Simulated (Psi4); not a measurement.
**B3LYP/6-31G(d) (spherical functions) run of CH3F3Si (SMILES C[Si](F)(F)F)**

Aim: the vertical ionisation energy of CH3F3Si at B3LYP/6-31G* (spherical functions), from 2 runs. 

The calculation is run with Psi4 1.11.

1 further run of the same task is left out (set aside as unsound or not needed).

## Step 1: The structure to begin with

CH3F3Si has 8 atoms, charge 0, and is taken as a singlet. As SMILES, `C[Si](F)(F)F`. The coordinates come from a PBE0-D4/def2-TZVP relaxation.

Bond lengths: C1–Si2 1.828 Å, Si2–F3 1.579 Å, Si2–F4 1.579 Å, Si2–F5 1.579 Å, C1–H6 1.092 Å, C1–H7 1.092 Å, C1–H8 1.092 Å. Some angles: C1–Si2–F3 111.8°, C1–Si2–F4 111.8°, C1–Si2–F5 111.8°, F3–Si2–F4 107.1°, F3–Si2–F5 107.1°, F4–Si2–F5 107.1°, Si2–C1–H6 110.5°, Si2–C1–H7 110.5°, Si2–C1–H8 110.5°, H6–C1–H7 108.4°.

## Step 2: Energy and forces at B3LYP/6-31G(d) (spherical functions)

calc.py

```python
import psi4

psi4.set_memory(1600000000)
psi4.set_num_threads(1)
psi4.set_output_file('run.log', False)

molecule = psi4.geometry("""
0 1
C     -1.52179645    -0.34525296     0.99021649
Si     1.32809952     0.26739625    -0.86247100
F      3.72918553    -1.03405814     0.33863892
F      1.07601006    -0.76155963    -3.65170676
F      1.91618229     3.18607825    -1.05408923
H     -1.89388352    -2.37198423     1.09509629
H     -1.30447794     0.37775625     2.91036720
H     -3.15546468     0.57390982     0.12831240
units au
symmetry c1
no_reorient
no_com
""")

psi4.set_options({
    'basis': '6-31G*',
    'puream': True,
    'e_convergence': 1e-09,
    'd_convergence': 1e-08,
    'scf_type': 'pk',
    'dft_radial_points': 99,
    'dft_spherical_points': 590,
})

result, w = psi4.gradient("b3lyp", molecule=molecule, return_wfn=True)
psi4.oeprop(w, "MULLIKEN_CHARGES", "LOWDIN_CHARGES", "WIBERG_LOWDIN_INDICES", title="B3LYP")
print('gradient / Eh bohr^-1')
print(result.np.round(6))
print(f'energy = {w.energy():.10f} Eh')
```

Started as:

```sh
$ python calc.py
```

run.log (excerpt; [...] marks lines left out):

```text
[...]
  Running in c1 symmetry.
[...]
  Nuclear repulsion =  263.834403678802005
[...]
  Multiplicity = 1
[...]
  Nalpha       = 25
  Nbeta        = 25
[...]
    Number of basis functions: 80
[...]
   @RKS iter   1:  -628.87049313040927   -3.88328e-01   1.00358e-02 DIIS/ADIIS
[...]
   @RKS iter  10:  -629.13194434269144   -1.59162e-12   8.68133e-09 DIIS
[...]
    Orbital Energies [Eh]
    ---------------------
    Doubly Occupied:
       1A    -66.225374     2A    -24.697988     3A    -24.697958
       4A    -24.697941     5A    -10.187187     6A     -5.371325
       7A     -3.731613     8A     -3.731612     9A     -3.727808
      10A     -1.218156    11A     -1.189882    12A     -1.189857
      13A     -0.731300    14A     -0.572520    15A     -0.506356
      16A     -0.506346    17A     -0.480048    18A     -0.451052
      19A     -0.451044    20A     -0.441524    21A     -0.441509
      22A     -0.414678    23A     -0.414663    24A     -0.409931
      25A     -0.364104
[...]
  @RKS Final Energy:  -629.13194434269144
   => Energetics <=
    Nuclear Repulsion Energy =            263.8344036788020048
    One-Electron Energy =               -1398.0783077267237786
    Two-Electron Energy =                 552.8436048268214336
    DFT Exchange-Correlation Energy =     -47.7316451215912068
    Empirical Dispersion Energy =           0.0000000000000000
    VV10 Nonlocal Energy =                  0.0000000000000000
    Total Energy =                       -629.1319443426914404
[...]
 Multipole Moments:
 ------------------------------------------------------------------------------------
     Multipole            Electronic (a.u.)      Nuclear  (a.u.)        Total (a.u.)
 ------------------------------------------------------------------------------------
 L = 1.  Multiply by 2.5417464519 to convert [e a0] to [Debye]
 Dipole X            :        -64.3475096           63.6011894           -0.7463202
 Dipole Y            :        -12.9261829           12.7658559           -0.1603270
 Dipole Z            :         41.7893285          -41.3039328            0.4853957
 Magnitude           :                                                    0.9046035
[...]
  -Total Gradient:
     Atom            X                  Y                   Z
    ------   -----------------  -----------------  -----------------
       1        0.002946959461     0.000666967331    -0.001963612813
       2        0.005922098255     0.001316038420    -0.003803356730
       3       -0.011983284484     0.006777790048    -0.006448923436
       4        0.001664488473     0.005359568685     0.014064454523
       5       -0.002605778927    -0.014905361648     0.000737536464
       6        0.001160359978     0.001837825936    -0.000636317760
       7        0.000689091487    -0.000419205071    -0.002136331321
       8        0.002223039942    -0.000579670424     0.000159730104
[...]
  Mulliken Charges: (a.u.)
   Center  Symbol    Alpha    Beta     Spin     Total
       1     C     3.35625  3.35625  0.00000 -0.71250
       2    SI     6.36862  6.36862  0.00000  1.26276
       3     F     4.68913  4.68913  0.00000 -0.37826
       4     F     4.68914  4.68914  0.00000 -0.37828
       5     F     4.68913  4.68913  0.00000 -0.37825
       6     H     0.40258  0.40258  0.00000  0.19484
       7     H     0.40259  0.40259  0.00000  0.19483
       8     H     0.40257  0.40257  0.00000  0.19485
   Total alpha = 25.00000, Total beta = 25.00000, Total charge = -0.00000
[...]
```

Standard output:

```text
gradient / Eh bohr^-1
[[ 0.002947  0.000667 -0.001964]
 [ 0.005922  0.001316 -0.003803]
 [-0.011983  0.006778 -0.006449]
 [ 0.001664  0.00536   0.014064]
 [-0.002606 -0.014905  0.000738]
 [ 0.00116   0.001838 -0.000636]
 [ 0.000689 -0.000419 -0.002136]
 [ 0.002223 -0.00058   0.00016 ]]
energy = -629.1319443427 Eh
```

Wall time 16 s (1 thread of Intel Xeon Platinum 8488C (Sapphire Rapids), shared host); peak memory 1.1 GiB.

## Step 3: The doublet cation

calc.in

```
memory 1600 mb

molecule system {
  1 2
  C
  Si 1 r2
  F 2 r3 1 a3
  F 2 r4 3 a4 1 d4
  F 2 r5 3 a5 4 d5
  H 1 r6 2 a6 5 d6
  H 1 r7 6 a7 2 d7
  H 1 r8 7 a8 6 d8

  r2 = 1.827746
  r3 = 1.578835
  a3 = 111.75967
  r4 = 1.578877
  a4 = 107.09199
  d4 = -122.69471
  r5 = 1.578799
  a5 = 107.09501
  d5 = -114.60457
  r6 = 1.091836
  a6 = 110.50576
  d6 = 179.89983
  r7 = 1.091818
  a7 = 108.41558
  d7 = -121.23316
  r8 = 1.091775
  a8 = 108.42554
  d8 = 117.51919
  units angstrom
  symmetry c1
}

set basis 6-31G*
set reference uks
set puream true
set e_convergence 1e-09
set d_convergence 1e-08
set scf_type pk
set dft_radial_points 99
set dft_spherical_points 590
set maxiter 200

E, wfn = gradient("b3lyp", return_wfn=True)
```

Started as:

```sh
$ psi4 -i calc.in -o calc.out -n 1
```

calc.out (excerpt; [...] marks lines left out):

```text
[...]
  Running in c1 symmetry.
[...]
  Nuclear repulsion =  263.834405168248566
[...]
  Multiplicity = 2
[...]
  Nalpha       = 25
  Nbeta        = 24
[...]
    Number of basis functions: 80
[...]
   @UKS iter   1:  -628.53549692156321   -5.33318e-02   7.15188e-03 DIIS/ADIIS
[...]
   @UKS iter  12:  -628.66512977619129   -3.18323e-12   3.62947e-09 DIIS
[...]
   @S^2 Observed:                7.535198724E-01
[...]
  @UKS Final Energy:  -628.66512977619129
   => Energetics <=
    Nuclear Repulsion Energy =            263.8344051682485656
    One-Electron Energy =               -1384.6170651297325094
    Two-Electron Energy =                 539.5035403595456955
    DFT Exchange-Correlation Energy =     -47.3860101742531228
    Empirical Dispersion Energy =           0.0000000000000000
    VV10 Nonlocal Energy =                  0.0000000000000000
    Total Energy =                       -628.6651297761912929
[...]
 Multipole Moments:
 ------------------------------------------------------------------------------------
     Multipole            Electronic (a.u.)      Nuclear  (a.u.)        Total (a.u.)
 ------------------------------------------------------------------------------------
 L = 1.  Multiply by 2.5417464519 to convert [e a0] to [Debye]
 Dipole X            :          0.0001403           -0.0002503           -0.0001100
 Dipole Y            :          0.0001841           -0.0002747           -0.0000907
 Dipole Z            :          5.3583980           -7.8720238           -2.5136258
 Magnitude           :                                                    2.5136258
[...]
  -Total Gradient:
     Atom            X                  Y                   Z
    ------   -----------------  -----------------  -----------------
       1       -0.000016499019     0.000041519431     0.097204272639
       2       -0.000031804680     0.000002889547    -0.100863905351
       3        0.000015584496     0.007387141368     0.016321375397
       4       -0.006355761884    -0.003665043595     0.016336112994
       5        0.006349583813    -0.003683830494     0.016362413846
       6       -0.012221091375     0.007017346061    -0.015109489078
       7        0.012213238135     0.007068854754    -0.015110576157
       8        0.000018742227    -0.014128516535    -0.015094123524
[...]
```

Wall time 25 s (1 thread of Intel Xeon Platinum 8488C (Sapphire Rapids), shared host); peak memory 1.1 GiB.

## Step 4: Summary of results

At B3LYP/6-31G* (spherical functions):

| quantity | value |
| --- | --- |
| singlet CH3F3Si: total energy | -629.13194 Eh |
| singlet CH3F3Si: dipole moment | 2.30 D |
| singlet CH3F3Si: HOMO energy | -9.91 eV |
| singlet CH3F3Si: LUMO energy | 1.37 eV |
| singlet CH3F3Si: HOMO–LUMO gap | 11.28 eV |
| singlet CH3F3Si: largest force on an atom | 0.782 eV/Å |
| doublet cation: total energy | -628.66513 Eh |
| doublet cation: HOMO energy (highest over α and β) | -17.75 eV |
| doublet cation: LUMO energy (lowest over α and β) | -15.45 eV |
| doublet cation: ⟨S²⟩ | 0.754 |
| doublet cation: largest force on an atom | 5.187 eV/Å |
| vertical ionisation energy (to the doublet cation) | 12.703 eV |

**Reading.** Removing an electron at fixed nuclei costs 12.70 eV (293 kcal/mol). The largest force (singlet CH3F3Si) is 0.78 eV/Å: the shape isn't a stationary point for this species at this level. −ε(HOMO) before ionisation, 9.91 eV, is 2.79 eV below this ionisation energy.
